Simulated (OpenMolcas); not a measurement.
# Tc²⁺ among point charges: CASSCF and CASPT2 levels and susceptibility, part 2 of 2

Aim: the splitting of the states of Tc²⁺ in the field of 6 point charges, its lowest levels with spin-orbit coupling and its magnetic susceptibility.

OpenMolcas 26.06; ANO-RCC-VDZP, DKH2, active space 5 electrons in 5 orbitals (4d), orbitals: per spin and parity. Surroundings: 6 point charges of -1.1 e arranged as an octahedron (Oh), 2.13 Å from the ion.

**7. CASPT2: IPEA 0.25, imaginary shift 0.1 (closed shells correlated: 4s 4p)**

The input, a.inp:

```
>>> COPY JOB001 $Project.JobIph
&CASPT2
Multistate=1 1
Frozen=8 6
IPEA=0.25
Imaginary=0.1
MaxIter=60
WThr=0.0 0.3 0.05
PrWF=0.5
NoMix
>>> COPY JOB002 $Project.JobIph
&CASPT2
Multistate=24 1 2 3 4 5 6 7 8 9 10 11 12 13 14 15 16 17 18 19 20 21 22
23 24
NoMult
Frozen=8 6
IPEA=0.25
Imaginary=0.1
MaxIter=60
WThr=0.0 0.3 0.05
PrWF=0.5
NoMix
>>> COPY JOB003 $Project.JobIph
&CASPT2
Multistate=75 1 2 3 4 5 6 7 8 9 10 11 12 13 14 15 16 17 18 19 20 21 22
23 24 25 26 27 28 29 30 31 32 33 34 35 36 37 38 39 40 41 42 43 44 45 46
47 48 49 50 51 52 53 54 55 56 57 58 59 60 61 62 63 64 65 66 67 68 69 70
71 72 73 74 75
NoMult
Frozen=8 6
IPEA=0.25
Imaginary=0.1
MaxIter=60
WThr=0.0 0.3 0.05
PrWF=0.5
NoMix
```

The program printed:

```text
Orbital specifications:
      -----------------------

      Symmetry species                           1   2
                                                ag  au
      Frozen orbitals                            8   6
      Inactive orbitals                          1   3
      Active orbitals                            5   0
      Secondary orbitals                         7  13
      Deleted orbitals                           0   0
      Number of basis functions                 21  22
Type of calculation                        SS-CASPT2
      Fock operator                              state-specific
      IPEA shift                                 0.25
      Real shift                                 0.00
      Imaginary shift                            0.10
      The input orbitals will be transformed to quasi-canonical
Reference energy:       -4285.0430207941
      E2 (Non-variational):      -0.2443626239
      Shift correction:          -0.0001727847
      E2 (Variational):          -0.2445354086
      Total energy:           -4285.2875562026
      Residual norm:              0.0000004417
      Reference weight:           0.94275
      Contributions to the CASPT2 correlation energy
      Active & Virtual Only:         -0.0545587497
      One Inactive Excited:          -0.1199904263
      Two Inactive Excited:          -0.0698134479
::    CASPT2 Root  1     Total energy:  -4285.28755620
Orbital specifications:
      -----------------------

      Symmetry species                           1   2
                                                ag  au
      Frozen orbitals                            8   6
      Inactive orbitals                          1   3
      Active orbitals                            5   0
      Secondary orbitals                         7  13
      Deleted orbitals                           0   0
      Number of basis functions                 21  22
Type of calculation                        SS-CASPT2
      Fock operator                              state-specific
      IPEA shift                                 0.25
      Real shift                                 0.00
      Imaginary shift                            0.10
      The input orbitals will be transformed to quasi-canonical
Reference energy:       -4284.9542092131
      E2 (Non-variational):      -0.2549090059
      Shift correction:          -0.0002278257
      E2 (Variational):          -0.2551368316
      Total energy:           -4285.2093460447
      Residual norm:              0.0000004902
      Reference weight:           0.93858
      Contributions to the CASPT2 correlation energy
      Active & Virtual Only:         -0.0614324079
      One Inactive Excited:          -0.1201841651
      Two Inactive Excited:          -0.0732924329
Reference energy:       -4284.9542092131
      E2 (Non-variational):      -0.2551922831
      Shift correction:          -0.0002312004
      E2 (Variational):          -0.2554234835
      Total energy:           -4285.2096326966
      Residual norm:              0.0000005022
      Reference weight:           0.93837
      Contributions to the CASPT2 correlation energy
      Active & Virtual Only:         -0.0615760795
      One Inactive Excited:          -0.1202748006
      Two Inactive Excited:          -0.0733414031
::    CASPT2 Root  1     Total energy:  -4285.20934604
::    CASPT2 Root  2     Total energy:  -4285.20963270
::    CASPT2 Root  3     Total energy:  -4285.20909716
::    CASPT2 Root  4     Total energy:  -4285.19665365
::    CASPT2 Root  5     Total energy:  -4285.19668543
::    CASPT2 Root  6     Total energy:  -4285.19671158
::    CASPT2 Root  7     Total energy:  -4285.18908811
::    CASPT2 Root  8     Total energy:  -4285.18887995
::    CASPT2 Root  9     Total energy:  -4285.18723633
::    CASPT2 Root 10     Total energy:  -4285.17939440
::    CASPT2 Root 11     Total energy:  -4285.17928256
::    CASPT2 Root 12     Total energy:  -4285.17932155
::    CASPT2 Root 13     Total energy:  -4285.17004863
::    CASPT2 Root 14     Total energy:  -4285.16996158
::    CASPT2 Root 15     Total energy:  -4285.15467608
::    CASPT2 Root 16     Total energy:  -4285.15450097
::    CASPT2 Root 17     Total energy:  -4285.15515048
::    CASPT2 Root 18     Total energy:  -4285.12483689
::    CASPT2 Root 19     Total energy:  -4285.12461984
::    CASPT2 Root 20     Total energy:  -4285.12502563
::    CASPT2 Root 21     Total energy:  -4285.12227688
::    CASPT2 Root 22     Total energy:  -4285.10657219
::    CASPT2 Root 23     Total energy:  -4285.10655729
::    CASPT2 Root 24     Total energy:  -4285.10654003
Orbital specifications:
      -----------------------

      Symmetry species                           1   2
                                                ag  au
      Frozen orbitals                            8   6
      Inactive orbitals                          1   3
      Active orbitals                            5   0
      Secondary orbitals                         7  13
      Deleted orbitals                           0   0
      Number of basis functions                 21  22
Type of calculation                        SS-CASPT2
      Fock operator                              state-specific
      IPEA shift                                 0.25
      Real shift                                 0.00
      Imaginary shift                            0.10
      The input orbitals will be transformed to quasi-canonical
Reference energy:       -4284.9209826619
      E2 (Non-variational):      -0.2574052585
      Shift correction:          -0.0002045254
      E2 (Variational):          -0.2576097839
      Total energy:           -4285.1785924457
      Residual norm:              0.0000007646
      Reference weight:           0.93877
      Contributions to the CASPT2 correlation energy
      Active & Virtual Only:         -0.0622389433
      One Inactive Excited:          -0.1220561963
      Two Inactive Excited:          -0.0731101189
Reference energy:       -4284.9209826619
      E2 (Non-variational):      -0.2571172192
      Shift correction:          -0.0002024951
      E2 (Variational):          -0.2573197143
      Total energy:           -4285.1783023762
      Residual norm:              0.0000008585
      Reference weight:           0.93899
      Contributions to the CASPT2 correlation energy
      Active & Virtual Only:         -0.0620528481
      One Inactive Excited:          -0.1220104529
      Two Inactive Excited:          -0.0730539183
::    CASPT2 Root  1     Total energy:  -4285.17859245
::    CASPT2 Root  2     Total energy:  -4285.17830238
::    CASPT2 Root  3     Total energy:  -4285.17821358
::    CASPT2 Root  4     Total energy:  -4285.16418388
::    CASPT2 Root  5     Total energy:  -4285.15932863
::    CASPT2 Root  6     Total energy:  -4285.15990388
::    CASPT2 Root  7     Total energy:  -4285.16004717
::    CASPT2 Root  8     Total energy:  -4285.15794824
::    CASPT2 Root  9     Total energy:  -4285.15805037
::    CASPT2 Root 10     Total energy:  -4285.15781001
::    CASPT2 Root 11     Total energy:  -4285.15239871
::    CASPT2 Root 12     Total energy:  -4285.15245493
::    CASPT2 Root 13     Total energy:  -4285.14129612
::    CASPT2 Root 14     Total energy:  -4285.13870490
::    CASPT2 Root 15     Total energy:  -4285.13841870
::    CASPT2 Root 16     Total energy:  -4285.13844456
::    CASPT2 Root 17     Total energy:  -4285.14230791
::    CASPT2 Root 18     Total energy:  -4285.14249298
::    CASPT2 Root 19     Total energy:  -4285.13870957
::    CASPT2 Root 20     Total energy:  -4285.13869392
::    CASPT2 Root 21     Total energy:  -4285.13870348
::    CASPT2 Root 22     Total energy:  -4285.12575531
::    CASPT2 Root 23     Total energy:  -4285.12580501
::    CASPT2 Root 24     Total energy:  -4285.12569391
::    CASPT2 Root 25     Total energy:  -4285.11618818
::    CASPT2 Root 26     Total energy:  -4285.11625856
::    CASPT2 Root 27     Total energy:  -4285.11609281
::    CASPT2 Root 28     Total energy:  -4285.11787659
::    CASPT2 Root 29     Total energy:  -4285.11639193
::    CASPT2 Root 30     Total energy:  -4285.11640761
```

This run: 3.8 s of run time, 1 thread of Intel Xeon 6975P-C (Granite Rapids), shared host.

SS-CASPT2: lowest energy less the reference's lowest, -0.2445 hartree; reference weights 0.926 to 0.943.

Spin-free states, with their symmetry labels:

```csv
state,degeneracy,E (cm-1),free-ion L (%)
6A1,1,0,S (100)
4T1,3,17162,G (66)
4T2,3,19944,G (89)
4E,2,21634,G (99)
4A1,1,22018,G (100)
4T2,3,23752,D (85)
2T2,3,23964,I (45)
4E,2,25799,D (99)
2A2,1,27077,I (68)
2T1,3,28048,I (73)
2T2,3,28448,I (70)
4T1,3,29142,P (65)
2E,2,29657,I (76)
2E,2,31858,D (59)
2A1,1,32100,I (99)
2T1,3,32670,F (50)
2T2,3,32709,I (51)
2T2,3,35512,G (46)
4T1,3,35715,F (92)
4A2,1,36275,F (100)
2A1,1,37240,G (98)
2E,2,37564,G (72)
2T1,3,37613,H (73)
2T2,3,38596,F (73)
```

With spin-orbit coupling:

```
E (cm-1)  Degeneracy  Label  2S+1               g
       0           2     Γ7     6  3.33 3.33 3.33
       0           4     Γ8     6                
   16820           2     Γ7     4  2.36 2.36 2.36
   17030           4     Γ8     4                
   17160           4     Γ8     4                
   17340           2     Γ6     4  2.85 2.85 2.85
   19530           2     Γ7     4  1.84 1.84 1.84
   19770           4     Γ8     4                
   20130           2     Γ6     4  3.91 3.91 3.91
   20160           4     Γ8     4                
   21580           2     Γ7     4  2.20 2.20 2.20
   21600           4     Γ8     4                
   21660           2     Γ6     4  1.39 1.39 1.39
   21990           4     Γ8     4                
   23290           4     Γ8     4                
   23350           2     Γ7     2  2.57 2.57 2.57
   23400           2     Γ6     4  2.14 2.14 2.14
   23850           4     Γ8     4                
   24350           2     Γ7     4  3.60 3.60 3.60
   24640           4     Γ8     2                
   25640           2     Γ7     4  1.98 1.98 1.98
   25700           4     Γ8     4                
   25850           2     Γ6     4  1.50 1.50 1.50
   27430           2     Γ7     2  3.23 3.23 3.23
```

Powder χT (cm³ K/mol): 4.37 at 2 K, 4.37 at 5 K, 4.37 at 10 K, 4.37 at 20 K, 4.37 at 50 K, 4.37 at 100 K, 4.37 at 150 K, 4.37 at 200 K, 4.37 at 250 K, 4.37 at 300 K.

A ligand-field fit to the states below 45000 cm-1 gives 10Dq = 6644 cm-1, B = 648 cm-1 and C = 3031 cm-1 (C/B = 4.68), with a deviation of 514 cm-1.

**8. The methods side by side**

A. CASSCF
B. SS-CASPT2, IPEA 0.25, imaginary shift 0.1 (closed shells correlated: 4s 4p)

```csv
method,ground state,first gap with spin-orbit (cm-1),χT at 300 K
A,6A1,0.1,4.38
B,6A1,0.2,4.37
```

**9. Outcome**

The summary covers parts 1 to 2.

```
                 quantity                                                                        value
                   method  SS-CASPT2, IPEA 0.25, imaginary shift 0.1 (closed shells correlated: 4s 4p)
   spin-free ground state                                              6A1, 1-fold in its orbital part
             lowest level                                              2-fold Γ7, g = 3.33, 3.33, 3.33
               next level                                                                     0.2 cm⁻¹
              χT at 300 K                                                               4.37 cm³ K/mol
effective moment at 300 K                                                                      5.91 μB
```

Cost by method:

```csv
method,time of its own steps,time with the reference
A. CASSCF,17 s,17 s
"B. SS-CASPT2, IPEA 0.25, imaginary shift 0.1, +4s 4p",3.8 s,21 s
```

Times are of one thread on a shared host.

The spin-free ground state (6A1) comes to 100 % from free-ion S terms and keeps the highest spin of the shell. χT at 300 K is 4.37, against 4.39 cm³ K/mol for the spin alone, as a half-filled shell (L = 0) has no orbital moment. An active space of the d shell alone favours high spin; real ions in strong fields can be low spin. A ligand-field fit to the states below 45000 cm-1 gives 10Dq = 6644 cm-1, B = 648 cm-1 and C = 3031 cm-1 (C/B = 4.68), with a deviation of 514 cm-1. CASPT2 does not keep the components of a term degenerate, and the means are used. The field of point charges can differ much from that of real complexes. With metal d orbitals alone active, the gaps between spin states are rough; where two lie within a few thousand cm-1, their order is open. Point charges carry no covalency, so the field is a model and not that of real ligands.
